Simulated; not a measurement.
# B14As11: melt and quench

The task, for B14As11: follow a random packing through a hot liquid and a fast quench, and see what structure it leaves.

Program: an electronic-structure code. Level of theory: DFT PBE, scalar-relativistic, plane waves, PAW. These are calculated values, not measurements.

### Step 1. The starting structure

The cell holds 25 atoms (As11B14): a = 7.179 Å, b = 7.266 Å, c = 7.633 Å, α = 89.75°, β = 89.30°, γ = 92.49°.

It is the last frame of an earlier stage of the same melt, run at 4000 K.

Its coordinates follow in the input file.

### Step 2. A single point on the frame at 4000 K

The electrons keep the Fermi-Dirac width of that temperature.

input.yaml reads:

```yaml
crystal:
  lattice:
    - [7.176888, -0.15729, 0.045335]
    - [-0.15729, 7.26465, 0.016592]
    - [0.045335, 0.016592, 7.632613]
  atoms:
    - { symbol: B, position: [0.6834090982, 0.6997121797, 0.2293424527] }
    - { symbol: B, position: [0.7540902004, 0.1517978785, 0.8549514024] }
    - { symbol: B, position: [0.8877224014, 0.1479720306, 0.0349745117] }
    - { symbol: B, position: [0.0507725355, 0.0596282701, 0.2929929503] }
    - { symbol: B, position: [0.8898383371, 0.9581388968, 0.2377795325] }
    - { symbol: B, position: [0.46665376, 0.923549042, 0.008157467] }
    - { symbol: B, position: [0.5186081558, 0.9906665705, 0.7728966912] }
    - { symbol: B, position: [0.6165440565, 0.8475316784, 0.8809518512] }
    - { symbol: B, position: [0.3576270246, 0.4513351833, 0.6038852564] }
    - { symbol: B, position: [0.4207611208, 0.4835273865, 0.9501396455] }
    - { symbol: B, position: [0.4513834477, 0.73321717, 0.1097003825] }
    - { symbol: B, position: [0.7512357043, 0.9575658871, 0.3939657376] }
    - { symbol: B, position: [0.6445558719, 0.0282604262, 0.0195583232] }
    - { symbol: B, position: [0.6316981302, 0.6184546006, 0.8994323026] }
    - { symbol: As, position: [0.8409174926, 0.7505286402, 0.5593061267] }
    - { symbol: As, position: [0.1350002053, 0.616470831, 0.9694484474] }
    - { symbol: As, position: [0.7715911336, 0.4387154932, 0.1230065372] }
    - { symbol: As, position: [0.2428486603, 0.9356534058, 0.5876300968] }
    - { symbol: As, position: [0.6577053095, 0.1441084552, 0.6199242144] }
    - { symbol: As, position: [0.1212237908, 0.0322535628, 0.0201973818] }
    - { symbol: As, position: [0.5281399448, 0.2167989398, 0.1838577968] }
    - { symbol: As, position: [0.2343866314, 0.2962955123, 0.7988705743] }
    - { symbol: As, position: [0.4512279947, 0.7307545449, 0.3947588112] }
    - { symbol: As, position: [0.7933383931, 0.4666435367, 0.7852030848] }
    - { symbol: As, position: [0.2834601993, 0.2212987513, 0.4419368214] }
basis:
  ecutwfc: 420
kpoints:
  mp_grid: { grid: [3, 3, 3] }
hamiltonian:
  xc: pbe
scf:
  occupations: { method: fermi_dirac, width: 0.3447 }
output:
  forces: true
  stress: true
  eigenvalues: true
  populations: true
```

On the command line:

```
$ dft run input.yaml --threads 2 --pin off --max-ram 5120MiB --backend cpu --events-out ev --progress --plain --runs-dir out
```

The program printed, shortened:

```text
Warning: RAYON_NUM_THREADS=2 ignored (pool sized by the plan → 2); use --threads N
band count auto-derived: 141 (N_el = 207.0; filled up to band 104; 129 by the electrons, moments and atoms)
[...]
Pseudopotentials: kind: paw
Pseudopotential: B, paw, valence charge 3, recommended cutoff 420 eV (normal), B.paw
Pseudopotential: As, paw, valence charge 15, recommended cutoff 420 eV (normal), As.paw
Functional definition: PBE
[...]
Crystal: 25 atoms, lattice volume = 397.740 Å³
Basis set: ecut = 420 eV, 7787 PW (Γ), exchange–correlation on 96×100×108 points (8 copies of the dense FFT grid, shifted against one another)
Bands: 141, of which v1, the nominal top of the filled ones, is band 104 counted from 1 (103 counted from 0)
[...]
       -4.088048      -0.793221       5.301806
  P = ⅓ Tr σ = 5.7897 GPa (57.897 kbar)
--- Band table (eV; the first three rows and the last of 14) ---
[...]
--- Löwdin populations: 25 sites ---
  site symbol       q [e]
     0      B      3.1962
     1      B      3.2356
     2      B      3.2372
     3      B      3.1503
     4      B      3.2384
     5      B      3.1616
     6      B      3.2299
     7      B      3.0521
     8      B      3.3678
     9      B      3.2184
    10      B      3.1152
    11      B      3.2349
    12      B      3.1077
    13      B      3.2899
    14     As     14.7174
    15     As     14.8676
    16     As     14.5842
    17     As     14.8557
    18     As     14.5245
    19     As     14.5362
    20     As     14.6530
    21     As     14.6794
    22     As     14.6089
    23     As     14.5721
    24     As     14.6441
  spilling = 0.004453 (of n_electrons = 207.000000)
```

Run time: 68 s. Hardware: 2 threads of Arm Neoverse V1, shared host; peak memory 1.2 GiB.

Site by site:

```csv
atom,Löwdin electrons
B1,3.20
B2,3.24
B3,3.24
B4,3.15
B5,3.24
B6,3.16
B7,3.23
B8,3.05
B9,3.37
B10,3.22
B11,3.12
B12,3.23
B13,3.11
B14,3.29
As15,14.72
As16,14.87
As17,14.58
As18,14.86
As19,14.52
As20,14.54
As21,14.65
As22,14.68
As23,14.61
As24,14.57
As25,14.64
```

The Löwdin counts miss 0.92 of the 207 electrons, which the atomic orbitals do not span, so they are no charges.

### Step 3. Changed: dr2_threshold 1.0e-08

Edit input.yaml of step 2 so:

```diff
@@ -39,6 +39,6 @@
   occupations: { method: fermi_dirac, width: 0.3447 }
+  convergence: { dr2_threshold: 1.0e-08 }
 output:
   forces: true
+  eigenvalues: true
   stress: true
-  eigenvalues: true
-  populations: true
```

On the command line:

```
$ dft run input.yaml --threads 2 --pin off --max-ram 5120MiB --backend cpu --events-out ev --progress --plain --runs-dir out
```

The program printed:

```text
Warning: output.stress: scf.convergence.dr2_threshold = 1e-8 eV is looser than the 2.5e-9 eV advised for a printed stress (1e-10 eV for each atom of the cell: 25). What an SCF threshold leaves in a stress goes as its square root, and in the free energy as the threshold itself, and one threshold admits the most on a small cell: of the crystals measured, under no hybrid functional and no lock of the moments, on runs that ended without the residual-converged pass, on stresses that held no estimate of that error, the worst erred by over 100 MPa in a component at 1e-7 eV an atom and by under 5 at 1e-10. Set scf.convergence.dr2_threshold to 2.5e-9 eV or tighter. The threshold is an SCF's pass mark: one that does not reach it within its budget of iterations ends unconverged, or closes short of it on a stop that the run arms, and scf.convergence.dr2_threshold's page says what that costs each kind of run
Warning: RAYON_NUM_THREADS=2 ignored (pool sized by the plan → 2); use --threads N
band count auto-derived: 141 (N_el = 207.0; filled up to band 104; 129 by the electrons, moments and atoms)
Engine: dft, aarch64-unknown-linux-gnu
Pseudopotentials: kind: paw
Pseudopotential: B, paw, valence charge 3, recommended cutoff 420 eV (normal), B.paw
Pseudopotential: As, paw, valence charge 15, recommended cutoff 420 eV (normal), As.paw
Functional definition: PBE
  parameter kappa = 0.804
  parameter beta = 0.06672455060314922
  exchange = pbe_x(kappa = kappa, mu = beta*pi^2/3)
  correlation = pbe_c(beta = beta)
Crystal: 25 atoms, lattice volume = 397.740 Å³
Basis set: ecut = 420 eV, 7787 PW (Γ), exchange–correlation on 96×100×108 points (8 copies of the dense FFT grid, shifted against one another)
Bands: 141, of which v1, the nominal top of the filled ones, is band 104 counted from 1 (103 counted from 0)
Symmetry: 1 space group operations
Space group: P1 (ITA 1), of the structure as read, at distance tolerance 7.4e-5 Å
k-points: 14 of 27 (time reversal used)
Non-local potential: B, projectors of the file, l = 0: 2, l = 1: 2, l = 2: 1
Non-local potential: As, projectors of the file, l = 0: 2, l = 1: 2, l = 2: 3, l = 3: 1
PAW form: soft (Blöchl's): semilocal exchange-correlation on the pseudo side does not see the compensation charge
PAW one-centre angular grid: B, 110 points (default); XC on 64 Gauss nodes
PAW one-centre angular grid: As, 590 points (default); XC on 64 Gauss nodes
Initial density: superposition of atomic densities (neutral atoms: chi_scale 0, normalization atom), corrected by the library's trained network
Initial wavefunctions: pseudopotential atomic-orbital guess
Functional: x = pbe(κ = 0.804, μ = 0.2195149727645171), c = pbe(β = 0.06672455060314922)
SCF iter   1: F=—  HF=-55574.578504 eV  |F-HF|=—  |Δ(HF+E_count)|=         —  Δρ=5.18e-3  dr2=2.29e-1  ethr=1.77e-3  ⟨swp⟩=5.4  Hψ=7333  notcnv=0
preconditioner: auto → LDOS  [metal: Δε(μ)=0.015 eV  Ē_g=9.908 eV  σ=0.345 eV  W_gap=0.01  n_scr=90 (ndim 8)  ℏωp=18.3 eV  f_vac=0.059  D(μ)=9.55/eV (n_scr^D=70)  β→1.0]
SCF iter   2: F=—  HF=-55574.558617 eV  |F-HF|=—  |Δ(HF+E_count)|=   1.99e-2  Δρ=1.55e-3  dr2=1.48e-2  ethr=1.10e-4  ⟨swp⟩=2.0  Hψ=2503  notcnv=0
SCF iter   3: F=—  HF=-55574.555819 eV  |F-HF|=—  |Δ(HF+E_count)|=   2.80e-3  Δρ=5.14e-4  dr2=2.26e-3  ethr=7.17e-6  ⟨swp⟩=2.4  Hψ=3216  notcnv=0
SCF iter   4: F=—  HF=-55574.555279 eV  |F-HF|=—  |Δ(HF+E_count)|=   5.40e-4  Δρ=1.14e-4  dr2=1.02e-4  ethr=1.09e-6  ⟨swp⟩=2.2  Hψ=2828  notcnv=0
SCF iter   5: F=—  HF=-55574.555278 eV  |F-HF|=—  |Δ(HF+E_count)|=   1.70e-6  Δρ=2.92e-5  dr2=6.57e-6  ethr=4.94e-8  ⟨swp⟩=2.0  Hψ=2599  notcnv=0
SCF iter   6: F=—  HF=-55574.555287 eV  |F-HF|=—  |Δ(HF+E_count)|=   8.89e-6  Δρ=8.27e-6  dr2=3.32e-7  ethr=3.17e-9  ⟨swp⟩=2.0  Hψ=3300  notcnv=0
SCF iter   7: F=—  HF=-55574.555287 eV  |F-HF|=—  |Δ(HF+E_count)|=   2.25e-7  Δρ=2.34e-6  dr2=3.32e-8  ethr=1.61e-10  ⟨swp⟩=2.0  Hψ=2710  notcnv=0
SCF iter   8: F=-55574.555287 eV  HF=-55574.555287 eV  |F-HF|=2.91e-11  |Δ(HF+E_count)|=   1.07e-8  Δρ=6.32e-7  dr2=2.49e-9  ethr=4.83e-12  ⟨swp⟩=6.3  Hψ=7352  notcnv=0
SCF 1 converged in 8 iterations: F = -55574.555287 eV  dr2 = 2.49e-9
SCF converged after 8 iterations
Free energy (F): -55574.555287 eV
Harris-Foulkes:  -55574.555287 eV  (|F-HF|=2.91e-11)
Internal energy: -55570.831825 eV  (E = F + TS)
E sigma→0 (E₀):  -55572.693556 eV
Entropy (-TS):   -3.723461 eV (-148.938 meV/atom)
Fermi energy:    7.989590 eV
--- Per-component energies (eV) ---
  E_band       = -2893.992570
  E_kinetic    = 1781.507676
  E_local      = -23210.449452  (includes V_loc(G=0)·N_el)
  E_nonlocal   = -7197.296830
  E_hartree    = 12298.608364
  E_xc         = -1307.237612
  E_vxc        = -1386.361761  (∫ρ·V_xc dr)
  E_paw        = -21283.484597  (= ΣΔE_a)
  E_vpaw       = 2521.392256  (= ΣTr[D̂ρ^β])
  E_aug_tail   = 0.000052  (compensation charges beyond the density's cutoff)
  E_ewald      = -16652.479427
  E_smearing   = -3.723461  (= −TS)
  E_closure    = -0.000000  (closes the sum)
  Σ components = -55574.555287   (vs F -55574.555287, Δ=0.00e0)
--- Forces (eV/Å), atoms counted from 1 ---
  atom   1  B      0.50922930     0.42977526     0.09378016
  atom   2  B      0.93183297     0.46352263     0.78472346
  atom   3  B     -2.50263945    -0.48157732     0.42430912
  atom   4  B      6.38805432     4.05481695     1.84996466
  atom   5  B     -5.39417171    -3.03663792    -4.54466714
  atom   6  B     -6.13330516     0.03938922     0.27110419
  atom   7  B     -3.23161625     0.25472332     0.88431089
  atom   8  B      2.77055147    -4.08955879    -0.35873002
  atom   9  B      0.08981236    -0.07124488    -0.80761659
  atom  10  B     -0.35782583     0.86628446     0.44993091
  atom  11  B      0.27319984    -2.51201133     0.20714304
  atom  12  B     -1.79072634    -0.75644995     2.50357176
  atom  13  B      5.56108367     4.03559338     0.23005832
  atom  14  B     -2.94924131     0.84864552     1.94044338
  atom  15  As     0.55570342     0.23764908    -0.52526524
  atom  16  As     0.87734847    -0.50287722     0.02967040
  atom  17  As     1.96229413     1.48325074     1.02189172
  atom  18  As    -0.30177371    -0.75643234     0.97690436
  atom  19  As     1.23186036     1.51724464    -3.76643052
  atom  20  As     1.91035997    -1.39186026     0.48174281
  atom  21  As    -1.56278293    -0.00682837     0.04737753
  atom  22  As     0.56778600     1.82840656     0.96789112
  atom  23  As    -0.32296665    -0.97646184     0.32906912
  atom  24  As     2.17780103    -1.55476410    -1.79055623
  atom  25  As    -1.25985778     0.07740390    -1.70061398
  max |Σ_I F_I| component: 1.02e-5 eV/Å
--- Stress (GPa, compression-positive) ---
        7.900274      -0.191696      -4.088049
       -0.191696       4.166950      -0.793243
       -4.088049      -0.793243       5.301784
  P = ⅓ Tr σ = 5.7897 GPa (57.897 kbar)
--- Band table (eV; the first three rows and the last of 14) ---
  k-point 0: bands = ["-28.3480", "-28.3075", "-28.2683", "-28.2623", "-28.2603", "-28.2531", "-28.2485", "-28.2252", "-28.1911", "-28.1763", "-28.1750", "-28.1743", "-28.1455", "-28.1199", "-28.1041", "-28.0902", "-28.0764", "-28.0627", "-28.0282", "-28.0226", "-28.0129", "-28.0054", "-28.0019", "-27.9949", "-27.9880", "-27.9840", "-27.9809", "-27.9702", "-27.9567", "-27.9450", "-27.9321", "-27.9300", "-27.9241", "-27.9174", "-27.9158", "-27.9148", "-27.9035", "-27.8951", "-27.8635", "-27.8561", "-27.8522", "-27.8452", "-27.8412", "-27.8405", "-27.8387", "-27.8273", "-27.8228", "-27.8167", "-27.8038", "-27.7927", "-27.7757", "-27.7689", "-27.7580", "-27.7564", "-27.7316", "-7.1688", "-5.6578", "-5.5936", "-5.1784", "-4.8782", "-4.6614", "-4.4576", "-3.4941", "-3.1163", "-2.4915", "-2.3560", "-2.2215", "-1.7490", "-1.2630", "-0.5023", "-0.1943", "0.5862", "0.8884", "1.1931", "1.3698", "1.8404", "2.0821", "2.3470", "2.8487", "3.1342", "3.3463", "3.3901", "3.7255", "3.7880", "4.2960", "4.5156", "4.8357", "4.8927", "4.9763", "5.2843", "5.4606", "5.6272", "5.7673", "5.9045", "6.0220", "6.2187", "6.4225", "6.7694", "7.0295", "7.2953", "7.3209", "7.3578", "7.4753", "7.7612", "7.8806", "8.1645", "8.4599", "8.8050", "8.9409", "9.1182", "9.2588", "9.5040", "9.6660", "9.9234", "10.1064", "10.1722", "10.5926", "10.7190", "11.2076", "11.3797", "11.5670", "11.6954", "11.8580", "12.1178", "12.1286", "12.3107", "12.5533", "12.7694", "13.0101", "13.1255", "13.4132", "13.7624", "13.9570", "13.9943", "14.2472", "14.4508", "14.7100", "14.8021", "15.1409", "15.2266", "15.3650"]
  k-point 1: bands = ["-28.3480", "-28.3075", "-28.2683", "-28.2623", "-28.2603", "-28.2531", "-28.2485", "-28.2252", "-28.1911", "-28.1763", "-28.1750", "-28.1743", "-28.1455", "-28.1199", "-28.1041", "-28.0902", "-28.0764", "-28.0627", "-28.0282", "-28.0226", "-28.0129", "-28.0054", "-28.0019", "-27.9949", "-27.9880", "-27.9840", "-27.9809", "-27.9702", "-27.9567", "-27.9450", "-27.9321", "-27.9300", "-27.9241", "-27.9174", "-27.9158", "-27.9148", "-27.9035", "-27.8951", "-27.8635", "-27.8561", "-27.8522", "-27.8452", "-27.8412", "-27.8405", "-27.8387", "-27.8273", "-27.8228", "-27.8167", "-27.8038", "-27.7927", "-27.7757", "-27.7689", "-27.7580", "-27.7564", "-27.7316", "-7.0647", "-6.0235", "-5.5509", "-5.2598", "-4.8109", "-4.4878", "-4.1758", "-3.6668", "-3.1433", "-2.7322", "-2.3600", "-2.0340", "-1.6332", "-1.2770", "-0.6791", "0.0118", "0.6532", "0.9891", "1.2697", "1.3984", "1.6803", "2.1632", "2.5748", "2.7897", "2.9033", "3.2171", "3.4884", "3.6810", "3.8443", "4.0490", "4.4277", "4.5467", "4.6726", "4.9105", "5.1012", "5.2517", "5.5263", "5.7470", "5.9962", "6.1392", "6.3087", "6.5706", "6.7857", "7.0232", "7.1552", "7.4323", "7.5936", "7.7053", "7.8502", "8.0977", "8.3049", "8.4457", "8.7180", "9.1095", "9.2666", "9.3463", "9.4955", "9.6439", "10.0192", "10.3615", "10.4814", "10.8355", "10.8866", "11.0394", "11.1337", "11.3771", "11.5300", "11.7047", "11.8364", "12.1055", "12.2261", "12.4246", "12.7830", "13.0006", "13.2242", "13.4967", "13.6725", "13.9217", "14.1233", "14.3852", "14.5226", "14.6530", "14.8651", "14.9442", "15.1149", "15.4396"]
  k-point 2: bands = ["-28.3480", "-28.3075", "-28.2683", "-28.2623", "-28.2603", "-28.2531", "-28.2485", "-28.2252", "-28.1911", "-28.1763", "-28.1750", "-28.1743", "-28.1455", "-28.1199", "-28.1041", "-28.0902", "-28.0764", "-28.0627", "-28.0281", "-28.0226", "-28.0129", "-28.0054", "-28.0019", "-27.9949", "-27.9880", "-27.9840", "-27.9809", "-27.9703", "-27.9574", "-27.9444", "-27.9321", "-27.9299", "-27.9242", "-27.9174", "-27.9158", "-27.9148", "-27.9034", "-27.8951", "-27.8636", "-27.8561", "-27.8521", "-27.8446", "-27.8420", "-27.8405", "-27.8384", "-27.8273", "-27.8229", "-27.8168", "-27.8037", "-27.7927", "-27.7757", "-27.7689", "-27.7580", "-27.7564", "-27.7316", "-7.0362", "-6.0336", "-5.6016", "-5.1931", "-4.7415", "-4.6404", "-4.1830", "-3.7359", "-3.0534", "-2.7133", "-2.4017", "-1.9352", "-1.6816", "-1.2373", "-1.0326", "0.3426", "0.7197", "1.0804", "1.2749", "1.4732", "1.9214", "2.1294", "2.5099", "2.8250", "3.0084", "3.2250", "3.3144", "3.6364", "3.8631", "4.1242", "4.2796", "4.4096", "4.6782", "4.8811", "5.0392", "5.3528", "5.4335", "5.6324", "5.9093", "6.1548", "6.3104", "6.4584", "6.6808", "6.7918", "7.1421", "7.3064", "7.5622", "7.6755", "7.9069", "8.1500", "8.3489", "8.5538", "8.7330", "8.9179", "9.1683", "9.4728", "9.5748", "9.7590", "10.1078", "10.2123", "10.4630", "10.6294", "10.8973", "11.1094", "11.2426", "11.5268", "11.5890", "11.8759", "12.0802", "12.1331", "12.4386", "12.6441", "12.9059", "13.0900", "13.2755", "13.5319", "13.7486", "13.8547", "14.0042", "14.3017", "14.3467", "14.6050", "14.8182", "14.9587", "15.1841", "15.4549"]
  k-point 13: bands = ["-28.3480", "-28.3075", "-28.2683", "-28.2623", "-28.2603", "-28.2531", "-28.2485", "-28.2252", "-28.1912", "-28.1763", "-28.1750", "-28.1743", "-28.1455", "-28.1199", "-28.1041", "-28.0902", "-28.0764", "-28.0627", "-28.0281", "-28.0226", "-28.0129", "-28.0054", "-28.0019", "-27.9949", "-27.9880", "-27.9841", "-27.9808", "-27.9703", "-27.9573", "-27.9444", "-27.9321", "-27.9299", "-27.9241", "-27.9174", "-27.9157", "-27.9148", "-27.9034", "-27.8951", "-27.8636", "-27.8561", "-27.8521", "-27.8446", "-27.8420", "-27.8405", "-27.8384", "-27.8274", "-27.8229", "-27.8168", "-27.8037", "-27.7927", "-27.7757", "-27.7689", "-27.7580", "-27.7564", "-27.7316", "-6.8694", "-5.9967", "-5.7694", "-5.4416", "-4.8941", "-4.6266", "-4.1430", "-3.5686", "-3.2980", "-2.6304", "-2.2232", "-1.8369", "-1.4601", "-1.0643", "-0.8644", "0.3500", "0.7999", "1.0991", "1.3090", "1.4295", "1.7645", "2.1556", "2.3467", "2.7802", "2.8571", "3.2078", "3.2768", "3.5104", "3.7386", "3.9980", "4.1609", "4.2728", "4.5973", "4.8210", "5.0643", "5.2268", "5.3434", "5.7505", "5.8823", "5.9312", "6.1612", "6.3895", "6.6369", "6.7360", "7.0395", "7.4175", "7.6068", "7.9900", "8.1460", "8.3663", "8.4863", "8.7372", "8.8759", "9.0337", "9.1600", "9.4177", "9.5677", "9.8774", "10.0415", "10.3070", "10.4913", "10.7248", "10.8881", "11.1499", "11.4117", "11.5995", "11.7866", "12.0173", "12.1719", "12.2906", "12.4932", "12.5777", "12.7661", "13.1071", "13.3820", "13.5183", "13.6960", "13.8451", "13.9533", "14.1369", "14.4099", "14.5896", "14.8870", "15.0016", "15.2295", "15.2558"]
```

It took 52 s on 2 threads of Arm Neoverse V1, shared host; peak memory 1.2 GiB.

```csv
run,ending,energy change,pressure (GPa),gap (eV),force (eV/Å),cycles,time
step 2,converged,0,5.8,0.00,7.79,7,68 s
variant,converged,0.0 meV/atom,5.8,0.00,7.79,8,52 s
```

The changed convergence setting doesn't alter the result here (within 0.5 meV/atom). Cost: 8 SCF cycles against 7.

Static pressure 5.8 GPa (no kinetic part), largest force 7.79 eV/Å, gap on the mesh none (metal).

Neighbours within 1.2 times the sum of the covalent radii:

```csv
atom → neighbour,mean count,mean length (Å),spread (Å)
B → B,2.00,1.67,0.16
B → As,1.43,2.16,0.17
As → B,1.82,2.16,0.17
As → As,1.82,2.63,0.15
```

Coordination numbers: B 2-fold × 1, 3-fold × 7, 4-fold × 5, 5-fold × 1; As 2-fold × 3, 3-fold × 2, 4-fold × 2, 5-fold × 4.

Angles between such bonds (mean ± spread): 105 ± 32° at B, 101 ± 34° at As.

[end of part 1 of 4]
